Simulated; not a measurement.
# Ta3Ge: a trial structure relaxed, part 2 of 3

Aim: relax Ta3Ge from this start, Cu3Pd type (P4/mmm, No. 123), and see where it ends.

DFT PBE, scalar-relativistic, plane waves, PAW.

### Step 5. Full relaxation

input.yaml reads:

```yaml
crystal:
  lattice:
    - [4.4233995703, 0.0, 0.0]
    - [0.0, 4.4233995703, 0.0]
    - [0.0, 0.0, 3.5433466587]
  atoms:
    - { symbol: Ta, position: [0.0, 0.5, 0.5] }
    - { symbol: Ta, position: [0.5, 0.0, 0.5] }
    - { symbol: Ta, position: [0.5, 0.5, 0.0] }
    - { symbol: Ge, position: [0.0, 0.0, 0.0] }
basis:
  ecutwfc: 420
kpoints:
  mp_grid: { grid: [10, 10, 14] }
hamiltonian:
  xc: pbe
scf:
  occupations: { method: gaussian, width: 0.1 }
output:
  forces: true
  stress: true
  eigenvalues: true
  write_density: true
  write_potential: true
  elf: true
  volumetric_format: npy
relax:
  adjacent_minimum: "off"
  f_tol: 0.01
  max_steps: 80
  cell: { stress_tol: 0.05 }
```

Launch:

```console
dft run input.yaml --threads 1 --pin off --max-ram 2560MiB --backend cpu --events-out ev --progress --plain --runs-dir out
```

The log of the run:

```text
Warning: RAYON_NUM_THREADS=1 ignored (pool sized by the plan → 1); use --threads N
Engine: dft, aarch64-unknown-linux-gnu
Pseudopotentials: kind: paw
Pseudopotential: Ta, paw, valence charge 13, recommended cutoff 420 eV (normal), Ta.paw
Pseudopotential: Ge, paw, valence charge 14, recommended cutoff 420 eV (normal), Ge.paw
Functional definition: PBE
  parameter kappa = 0.804
  parameter beta = 0.06672455060314922
  exchange = pbe_x(kappa = kappa, mu = beta*pi^2/3)
  correlation = pbe_c(beta = beta)
Crystal: 4 atoms, lattice volume = 69.331 Å³
Basis set: ecut = 420 eV, 1363 PW (Γ), exchange–correlation on 60×60×48 points (8 copies of the dense FFT grid, shifted against one another)
Bands: 32, of which v1, the nominal top of the filled ones, is band 27 counted from 1 (26 counted from 0)
Symmetry: 16 space group operations
Space group: P4/mmm (ITA 123), of the structure as read, at distance tolerance 4.1e-5 Å
k-points: 168 of 1400
Non-local potential: Ta, projectors of the file, l = 0: 3, l = 1: 2, l = 2: 2, l = 3: 1
Non-local potential: Ge, projectors of the file, l = 0: 2, l = 1: 2, l = 2: 3, l = 3: 1
PAW form: soft (Blöchl's): semilocal exchange-correlation on the pseudo side does not see the compensation charge
PAW one-centre angular grid: Ta, 590 points (default); XC on 64 Gauss nodes
PAW one-centre angular grid: Ge, 590 points (default); XC on 64 Gauss nodes
Initial density: superposition of atomic densities (neutral atoms: chi_scale 0, normalization atom), corrected by the library's trained network
Initial wavefunctions: pseudopotential atomic-orbital guess
Functional: x = pbe(κ = 0.804, μ = 0.2195149727645171), c = pbe(β = 0.06672455060314922)
SCF iter   1: F=—  HF=-34092.141990 eV  |F-HF|=—  |Δ(HF+E_count)|=         —  Δρ=6.21e-3  dr2=3.64e-2  ethr=1.77e-3  ⟨swp⟩=5.0  Hψ=21512  notcnv=0
preconditioner: auto → Kerker (q_TF=auto, 2.609 Å⁻¹)  [metal: Δε(μ)=0.006 eV  Ē_g=5.340 eV  σ=0.100 eV  W_gap=0.03  n_scr=18 (ndim 8)  ℏωp=19.4 eV  f_vac=0.000  D(μ)=3.73/eV (n_scr^D=30)]
SCF iter   2: F=—  HF=-34092.137388 eV  |F-HF|=—  |Δ(HF+E_count)|=   4.60e-3  Δρ=3.33e-3  dr2=6.37e-3  ethr=6.87e-5  ⟨swp⟩=1.0  Hψ=6729  notcnv=0
SCF iter   3: F=—  HF=-34092.136616 eV  |F-HF|=—  |Δ(HF+E_count)|=   7.72e-4  Δρ=1.02e-3  dr2=7.34e-4  ethr=1.20e-5  ⟨swp⟩=2.1  Hψ=6185  notcnv=0  defer=2
SCF iter   4: F=—  HF=-34092.136539 eV  |F-HF|=—  |Δ(HF+E_count)|=   7.64e-5  Δρ=1.87e-4  dr2=1.81e-5  ethr=1.38e-6  ⟨swp⟩=2.0  Hψ=7453  notcnv=0  defer=2
SCF iter   5: F=—  HF=-34092.136627 eV  |F-HF|=—  |Δ(HF+E_count)|=   8.80e-5  Δρ=8.88e-5  dr2=3.86e-6  ethr=3.42e-8  ⟨swp⟩=2.0  Hψ=7160  notcnv=0  defer=2
SCF iter   6: F=—  HF=-34092.136626 eV  |F-HF|=—  |Δ(HF+E_count)|=   1.30e-6  Δρ=2.03e-5  dr2=2.88e-7  ethr=7.28e-9  ⟨swp⟩=2.0  Hψ=7555  notcnv=0  defer=2
SCF iter   7: F=-34092.136626 eV  HF=-34092.136626 eV  |F-HF|=6.99e-9  |Δ(HF+E_count)|=   1.66e-8  Δρ=4.05e-6  dr2=1.36e-8  ethr=1.89e-10  ⟨swp⟩=11.4  Hψ=33361  notcnv=0
SCF 1 converged in 7 iterations: F = -34092.136626 eV  dr2 = 1.36e-8
relax step   1: F+E_penalty+E_count = -34092.13662598 eV  Δ(F+E_penalty+E_count) = +0.000e0 eV  max|allowed force component| = 1.145e-28 eV/Å  Δτ_max = 0.0000 Å  P = -0.028 GPa  Ω = 69.331 Å³  (7 SCF iters, dr2 threshold 1.00e-7 eV, accepted)
Crystal: 4 atoms, lattice volume = 69.140 Å³
Basis set: ecut = 420 eV, 1341 PW (Γ), exchange–correlation on 60×60×48 points (8 copies of the dense FFT grid, shifted against one another)
Initial density: handed on by an earlier stage of this run
Initial wavefunctions: those handed on with the density
iter 1 solved again at ethr=7.10e-6 eV; its pass at ethr=3.10e-3 eV (dr2=3.76e-3 eV) is discarded
SCF iter   1: F=—  HF=-34092.145490 eV  |F-HF|=—  |Δ(HF+E_count)|=         —  Δρ=2.74e-3  dr2=3.89e-3  ethr=7.10e-6  ⟨swp⟩=2.2  Hψ=31804  notcnv=0
preconditioner: auto → Kerker (q_TF=auto, 2.610 Å⁻¹)  [metal: Δε(μ)=0.006 eV  Ē_g=5.351 eV  σ=0.100 eV  W_gap=0.04  n_scr=18 (ndim 8)  ℏωp=19.5 eV  f_vac=0.000  D(μ)=3.83/eV (n_scr^D=30)]
SCF iter   2: F=—  HF=-34092.145241 eV  |F-HF|=—  |Δ(HF+E_count)|=   2.49e-4  Δρ=1.64e-3  dr2=1.27e-3  ethr=7.10e-6  ⟨swp⟩=1.1  Hψ=5392  notcnv=0
SCF iter   3: F=—  HF=-34092.145132 eV  |F-HF|=—  |Δ(HF+E_count)|=   1.09e-4  Δρ=3.01e-4  dr2=1.05e-4  ethr=2.39e-6  ⟨swp⟩=2.1  Hψ=6335  notcnv=0
SCF iter   4: F=—  HF=-34092.145184 eV  |F-HF|=—  |Δ(HF+E_count)|=   5.21e-5  Δρ=9.25e-5  dr2=3.52e-6  ethr=1.98e-7  ⟨swp⟩=2.0  Hψ=6621  notcnv=0
SCF iter   5: F=-34092.145184 eV  HF=-34092.145184 eV  |F-HF|=1.44e-7  |Δ(HF+E_count)|=   4.81e-7  Δρ=1.56e-5  dr2=1.37e-7  ethr=7.55e-10  ⟨swp⟩=10.5  Hψ=40465  notcnv=0
SCF 2 converged in 5 iterations: F = -34092.145184 eV  dr2 = 1.37e-7
relax step   2: F+E_penalty+E_count = -34092.14518369 eV  Δ(F+E_penalty+E_count) = -8.558e-3 eV  max|allowed force component| = 2.051e-29 eV/Å  Δτ_max = 0.0000 Å  P = +0.551 GPa  Ω = 69.140 Å³  energy of the carried Pulay correction = +9.462e-5 eV  (5 SCF iters, dr2 threshold 4.00e-7 eV, accepted)
Crystal: 4 atoms, lattice volume = 69.803 Å³
Basis set: ecut = 420 eV, 1381 PW (Γ), exchange–correlation on 60×60×48 points (8 copies of the dense FFT grid, shifted against one another)
iter 1 solved again at ethr=2.04e-6 eV; its pass at ethr=3.10e-3 eV (dr2=1.08e-3 eV) is discarded
SCF iter   1: F=—  HF=-34092.143715 eV  |F-HF|=—  |Δ(HF+E_count)|=         —  Δρ=7.24e-4  dr2=1.11e-3  ethr=2.04e-6  ⟨swp⟩=2.0  Hψ=25856  notcnv=0
preconditioner: auto → Kerker (q_TF=auto, 2.606 Å⁻¹)  [metal: Δε(μ)=0.004 eV  Ē_g=5.308 eV  σ=0.100 eV  W_gap=0.02  n_scr=18 (ndim 8)  ℏωp=19.4 eV  f_vac=0.000  D(μ)=3.84/eV (n_scr^D=30)]
SCF iter   2: F=—  HF=-34092.143545 eV  |F-HF|=—  |Δ(HF+E_count)|=   1.71e-4  Δρ=3.78e-4  dr2=2.98e-4  ethr=2.04e-6  ⟨swp⟩=2.0  Hψ=5809  notcnv=0
SCF iter   3: F=—  HF=-34092.143523 eV  |F-HF|=—  |Δ(HF+E_count)|=   2.12e-5  Δρ=1.21e-4  dr2=2.14e-5  ethr=5.62e-7  ⟨swp⟩=2.0  Hψ=7769  notcnv=0
SCF iter   4: F=—  HF=-34092.143516 eV  |F-HF|=—  |Δ(HF+E_count)|=   7.73e-6  Δρ=3.59e-5  dr2=1.21e-6  ethr=4.04e-8  ⟨swp⟩=2.0  Hψ=7744  notcnv=0
SCF iter   5: F=-34092.143515 eV  HF=-34092.143516 eV  |F-HF|=1.02e-7  |Δ(HF+E_count)|=   8.60e-8  Δρ=1.28e-5  dr2=1.45e-7  ethr=7.55e-10  ⟨swp⟩=9.8  Hψ=36634  notcnv=0
SCF 3 converged in 5 iterations: F = -34092.143515 eV  dr2 = 1.45e-7
relax step   3: F+E_penalty+E_count = -34092.14351545 eV  Δ(F+E_penalty+E_count) = +1.668e-3 eV  max|allowed force component| = 7.346e-30 eV/Å  Δτ_max = 0.0000 Å  P = -1.211 GPa  Ω = 69.803 Å³  energy of the carried Pulay correction = -1.374e-4 eV  (5 SCF iters, dr2 threshold 4.00e-7 eV, rejected (line search))
Crystal: 4 atoms, lattice volume = 69.344 Å³
iter 1 solved again at ethr=1.11e-6 eV; its pass at ethr=3.10e-3 eV (dr2=5.90e-4 eV) is discarded
SCF iter   1: F=—  HF=-34092.145539 eV  |F-HF|=—  |Δ(HF+E_count)|=         —  Δρ=5.48e-4  dr2=6.07e-4  ethr=1.11e-6  ⟨swp⟩=2.0  Hψ=25771  notcnv=0
preconditioner: auto → Kerker (q_TF=auto, 2.609 Å⁻¹)  [metal: Δε(μ)=0.002 eV  Ē_g=5.334 eV  σ=0.100 eV  W_gap=0.01  n_scr=18 (ndim 8)  ℏωp=19.4 eV  f_vac=0.000  D(μ)=3.82/eV (n_scr^D=30)]
SCF iter   2: F=—  HF=-34092.145447 eV  |F-HF|=—  |Δ(HF+E_count)|=   9.27e-5  Δρ=2.87e-4  dr2=1.60e-4  ethr=1.11e-6  ⟨swp⟩=2.0  Hψ=5782  notcnv=0
SCF iter   3: F=—  HF=-34092.145407 eV  |F-HF|=—  |Δ(HF+E_count)|=   3.99e-5  Δρ=9.28e-5  dr2=1.32e-5  ethr=3.03e-7  ⟨swp⟩=2.0  Hψ=7763  notcnv=0
SCF iter   4: F=—  HF=-34092.145468 eV  |F-HF|=—  |Δ(HF+E_count)|=   6.11e-5  Δρ=2.51e-5  dr2=6.23e-7  ethr=2.49e-8  ⟨swp⟩=2.0  Hψ=7753  notcnv=0
SCF iter   5: F=—  HF=-34092.145467 eV  |F-HF|=—  |Δ(HF+E_count)|=   2.71e-7  Δρ=9.83e-6  dr2=7.50e-8  ethr=1.18e-9  ⟨swp⟩=2.0  Hψ=7811  notcnv=0
SCF iter   6: F=—  HF=-34092.145467 eV  |F-HF|=—  |Δ(HF+E_count)|=   1.71e-8  Δρ=3.07e-6  dr2=7.01e-9  ethr=1.42e-10  ⟨swp⟩=2.0  Hψ=7777  notcnv=0
SCF iter   7: F=—  HF=-34092.145467 eV  |F-HF|=—  |Δ(HF+E_count)|=   1.72e-9  Δρ=6.07e-7  dr2=5.33e-10  ethr=1.32e-11  ⟨swp⟩=2.0  Hψ=7740  notcnv=0
SCF iter   8: F=-34092.145467 eV  HF=-34092.145467 eV  |F-HF|=1.46e-11  |Δ(HF+E_count)|=  6.55e-11  Δρ=1.21e-7  dr2=1.24e-11  ethr=1.00e-12  ⟨swp⟩=4.2  Hψ=26057  notcnv=0
SCF 4 converged in 8 iterations: F = -34092.145467 eV  dr2 = 1.24e-11
relax step   4: F+E_penalty+E_count = -34092.14546740 eV  Δ(F+E_penalty+E_count) = -2.837e-4 eV  max|allowed force component| = 6.656e-30 eV/Å  Δτ_max = 0.0000 Å  P = -0.004 GPa  Ω = 69.344 Å³  energy of the carried Pulay correction = +2.184e-5 eV  (8 SCF iters, accepted)
Basis set: ecut = 420 eV, 1341 PW (Γ), exchange–correlation on 60×60×50 points (8 copies of the dense FFT grid, shifted against one another)
Initial wavefunctions: pseudopotential atomic-orbital guess (no wavefunctions were taken with the density)
iter 1 solved again at ethr=1.00e-8 eV; its pass at ethr=3.10e-3 eV (dr2=5.30e-6 eV) is discarded
SCF iter   1: F=—  HF=-34092.145213 eV  |F-HF|=—  |Δ(HF+E_count)|=         —  Δρ=3.87e-4  dr2=2.25e-6  ethr=1.00e-8  ⟨swp⟩=3.8  Hψ=37932  notcnv=0
preconditioner: auto → Kerker (q_TF=auto, 2.609 Å⁻¹)  [metal: Δε(μ)=0.006 eV  Ē_g=5.336 eV  σ=0.100 eV  W_gap=0.03  n_scr=18 (ndim 8)  ℏωp=19.4 eV  f_vac=0.000  D(μ)=3.82/eV (n_scr^D=30)]
SCF iter   2: F=—  HF=-34092.145492 eV  |F-HF|=—  |Δ(HF+E_count)|=   2.79e-4  Δρ=1.97e-4  dr2=5.82e-7  ethr=4.24e-9  ⟨swp⟩=1.0  Hψ=5376  notcnv=0
SCF iter   3: F=—  HF=-34092.145553 eV  |F-HF|=—  |Δ(HF+E_count)|=   6.12e-5  Δρ=1.03e-6  dr2=1.95e-10  ethr=1.10e-9  ⟨swp⟩=1.0  Hψ=5376  notcnv=0
SCF iter   4: F=—  HF=-34092.145553 eV  |F-HF|=—  |Δ(HF+E_count)|=  5.82e-11  Δρ=4.87e-7  dr2=4.57e-11  ethr=1.00e-12  ⟨swp⟩=7.6  Hψ=27554  notcnv=0
SCF iter   5: F=-34092.145553 eV  HF=-34092.145553 eV  |F-HF|=1.46e-11  |Δ(HF+E_count)|=  7.28e-12  Δρ=1.58e-7  dr2=6.48e-12  ethr=1.00e-12  ⟨swp⟩=5.0  Hψ=21944  notcnv=0
SCF 5 converged in 5 iterations: F = -34092.145553 eV  dr2 = 6.48e-12
relax step   5: F+E_penalty+E_count = -34092.14555342 eV  Δ(F+E_penalty+E_count) = -8.603e-5 eV  max|allowed force component| = 6.311e-30 eV/Å  Δτ_max = 0.0000 Å  P = -0.002 GPa  Ω = 69.344 Å³  stress off target by 6.48e-3 GPa  SCF on the basis re-selected at this cell (its energy is not comparable with the rows above)  (5 SCF iters)
basis re-selected at this cell: Δ(F+E_penalty+E_count) = -8.603e-5 eV, ΔP = +0.002 GPa vs the last step (what re-selecting the basis moved, of the pressure what is left beyond the Pulay correction that the steps carried, after the strain that the cell walked since its last selection, with what the two solves' SCF thresholds leave and, on support functions, any second-order correction that the steps lacked; it is no measure of the basis error at this ecutwfc). The dense FFT grid was sized anew with the basis: this SCF ran on 30×30×25 points, the steps before it on 30×30×24, so part of this shift can come from that change (see relax.cell in the input reference). This SCF's stress stands 6.48e-3 GPa from its target on what of the cell is left free (relax.cell.stress_tol is 5.00e-2 GPa) and its largest allowed force component is 6.31e-30 eV/Å (relax.f_tol is 1.00e-2 eV/Å): within both
SCF converged after 5 iterations
Free energy (F): -34092.145553 eV
Harris-Foulkes:  -34092.145553 eV  (|F-HF|=1.46e-11)
Internal energy: -34092.126463 eV  (E = F + TS)
E sigma→0 (E₀):  -34092.136008 eV
Entropy (-TS):   -0.019091 eV (-4.773 meV/atom)
Fermi energy:    18.149345 eV
--- Per-component energies (eV) ---
  E_band       = -367.964854
  E_kinetic    = 1212.025061
  E_local      = -3649.054475  (includes V_loc(G=0)·N_el)
  E_nonlocal   = 464.417515
  E_hartree    = 1469.385044
  E_xc         = -732.045769
  E_vxc        = -678.401546  (∫ρ·V_xc dr)
  E_paw        = -27211.980457  (= ΣΔE_a)
  E_vpaw       = -655.722230  (= ΣTr[D̂ρ^β])
  E_aug_tail   = 0.000784  (compensation charges beyond the density's cutoff)
  E_ewald      = -5644.874166
  E_smearing   = -0.019091  (= −TS)
  E_closure    = 0.000000  (closes the sum)
  Σ components = -34092.145553   (vs F -34092.145553, Δ=0.00e0)
--- Forces (eV/Å), atoms counted from 1 ---
  atom   1  Ta     0.00000000     0.00000000     0.00000000
  atom   2  Ta    -0.00000000    -0.00000000     0.00000000
  atom   3  Ta     0.00000000    -0.00000000     0.00000000
  atom   4  Ge     0.00000000    -0.00000000     0.00000000
  max |Σ_I F_I| component: 6.31e-30 eV/Å
--- Stress (GPa, compression-positive) ---
       -0.006107       0.000000      -0.000000
        0.000000      -0.006107       0.000000
       -0.000000       0.000000       0.006485
  P = ⅓ Tr σ = -0.0019 GPa (-0.019 kbar)
--- Band table (eV; the first three rows and the last of 168) ---
  k-point 0: bands = ["-49.5875", "-49.5348", "-49.1869", "-16.4847", "-16.4847", "-16.3817", "-16.0755", "-16.0755", "-16.0709", "-15.4476", "-15.4079", "-15.4079", "-6.3714", "-6.3714", "-6.3646", "-6.3633", "-6.3483", "6.8857", "12.4839", "14.2833", "14.7676", "14.9459", "15.7738", "15.7738", "16.5467", "16.5467", "18.8992", "19.8180", "19.8180", "20.9590", "21.0874", "21.2010"]
  k-point 1: bands = ["-49.5867", "-49.5347", "-49.1875", "-16.4762", "-16.4762", "-16.3776", "-16.0751", "-16.0731", "-16.0731", "-15.4615", "-15.4197", "-15.4197", "-6.3710", "-6.3710", "-6.3641", "-6.3623", "-6.3482", "6.9556", "12.5661", "14.3812", "14.7337", "14.9877", "15.6554", "15.6554", "16.6054", "16.6054", "18.4915", "19.9317", "19.9317", "21.0774", "21.1153", "21.3557"]
  k-point 2: bands = ["-49.5844", "-49.5345", "-49.1894", "-16.4517", "-16.4517", "-16.3652", "-16.0867", "-16.0651", "-16.0651", "-15.5011", "-15.4543", "-15.4543", "-6.3700", "-6.3700", "-6.3629", "-6.3595", "-6.3481", "7.1621", "12.8022", "14.5666", "14.6696", "15.1116", "15.3833", "15.3833", "16.7385", "16.7385", "17.8906", "20.1922", "20.1922", "20.7354", "21.1958", "21.8921"]
  k-point 167: bands = ["-49.5513", "-49.5513", "-49.2007", "-16.6306", "-16.4966", "-16.4966", "-16.4307", "-15.9970", "-15.7356", "-15.4981", "-15.4981", "-15.2712", "-6.3763", "-6.3763", "-6.3610", "-6.3486", "-6.3422", "8.6828", "13.9499", "13.9499", "14.0721", "14.9535", "15.7565", "15.7565", "16.8167", "18.1251", "18.1251", "19.3048", "19.7551", "20.2038", "20.6085", "20.6085"]
--- Relaxed structure (4 steps of the walk, 3 accepted, 1 SCFs on fresh bases) ---
  F+E_penalty+E_count = -34092.14555342 eV   max|allowed force component| = 6.311e-30 eV/Å   (the final SCF, on the basis selected at the relaxed cell)
  cell:  # Å, volume = 69.3441 Å³
    - [4.375060778010137, -4.1474834091042576e-34, 2.9032383863729808e-33]
    - [-8.294966818208515e-34, 4.375060778010137, 1.0368708522760644e-34]
    - [1.9933950681285472e-33, 8.305812783868946e-35, 3.6227742420678584]
  atoms:
    - { symbol: Ta, position: [2.874164387902093e-35, 0.5, 0.5] }
    - { symbol: Ta, position: [0.5, -3.3218069386715503e-40, 0.5] }
    - { symbol: Ta, position: [0.5, 0.5, -3.397088490584355e-36] }
    - { symbol: Ge, position: [-2.5769041894749054e-35, -1.3503145205827867e-36, 3.3970884905843333e-36] }
```

It took 1.9 min on 1 thread of Arm Neoverse V1, shared host; peak memory 0.55 GiB.

Relaxation path:

```csv
step,E - E(step 1) (eV/cell),largest force component (eV/Å),pressure (GPa),volume (Å³)
1,0.0000,0.0000,-0.03,69.33
2,-0.0086,0.0000,0.55,69.14
3,-0.0069,0.0000,-1.21,69.80
4,-0.0088,0.0000,0.00,69.34
5,-0.0089,0.0000,0.00,69.34
```

Step 1 is the start. Step 5 repeats the geometry before it on a plane-wave basis chosen anew for that cell, so its energy need not be comparable with the rows above. Step 3 was tried and not accepted.

|  | before | after | change |
| --- | --- | --- | --- |
| a (Å) | 4.423 | 4.375 | -1.1 % |
| b (Å) | 4.423 | 4.375 | -1.1 % |
| c (Å) | 3.543 | 3.623 | +2.2 % |
| volume (Å³/atom) | 17.33 | 17.34 | 0.0 % |
| shortest distance (Å) | 2.834 | 2.840 | +0.2 % |
| space group (0.01 Å) | P4/mmm | P4/mmm | same |

The run keeps the 16 symmetry operations of the start, so it could not have lowered the symmetry.

Density in a lattice plane of the grid's cell (edges 4.38 and 3.62 Å, at 1.000 of the third edge), which holds Ta and Ge.

Ten even steps from '0' (0.15 e/Å³) to '9' (56.75 e/Å³):
```
531000000000000000000013
110000000000000000000001
000000000000000000000000
000000000000000000000000
000000000000000000000000
000000000000000000000000
000000000000000000000000
000000000000000000000000
000000000000000000000000
000000000000000000000000
000000000000000000000000
000000000000000000000000
000000000000000000000000
110000000000000000000001
531000000000000000000013
962000000000000000000026
```
Columns run along the first of these edges and rows up along the second, over one cell in 24 and 16 even steps from the bottom left corner. Atoms in the plane (fractional): Ta at (0.50, 0.50), Ge at (1.00, 0.00).

ELF in the same plane.

Values, 10 rows by 12 columns:
```
0.03 0.13 0.35 0.45 0.36 0.27 0.26 0.27 0.36 0.45 0.35 0.13
0.30 0.36 0.45 0.39 0.16 0.13 0.18 0.13 0.16 0.39 0.45 0.36
0.45 0.48 0.45 0.20 0.18 0.50 0.64 0.50 0.18 0.20 0.45 0.48
0.39 0.38 0.27 0.15 0.50 0.66 0.44 0.66 0.50 0.15 0.27 0.38
0.29 0.28 0.19 0.18 0.64 0.51 0.01 0.51 0.64 0.18 0.19 0.28
0.39 0.38 0.27 0.15 0.50 0.66 0.44 0.66 0.50 0.15 0.27 0.38
0.45 0.48 0.45 0.20 0.18 0.50 0.64 0.50 0.18 0.20 0.45 0.48
0.30 0.36 0.45 0.39 0.16 0.13 0.18 0.13 0.16 0.39 0.45 0.36
0.03 0.13 0.35 0.45 0.36 0.27 0.26 0.27 0.36 0.45 0.35 0.13
0.28 0.03 0.29 0.43 0.44 0.40 0.42 0.40 0.44 0.43 0.29 0.03
```
Columns run along the first of these edges and rows up along the second, over one cell in 12 and 10 even steps from the bottom left corner. Atoms in the plane (fractional): Ta at (0.50, 0.50), Ge at (1.00, 0.00).

Both are smooth fields of the valence electrons: close to the nuclei they are not physical.

The highest ELF values outside the cores: 0.56 beside Ge, off the lines to its neighbours, 1.4 Å from Ge; 0.54 between the atoms, 1.7 Å from Ta.

[end of part 2 of 3]
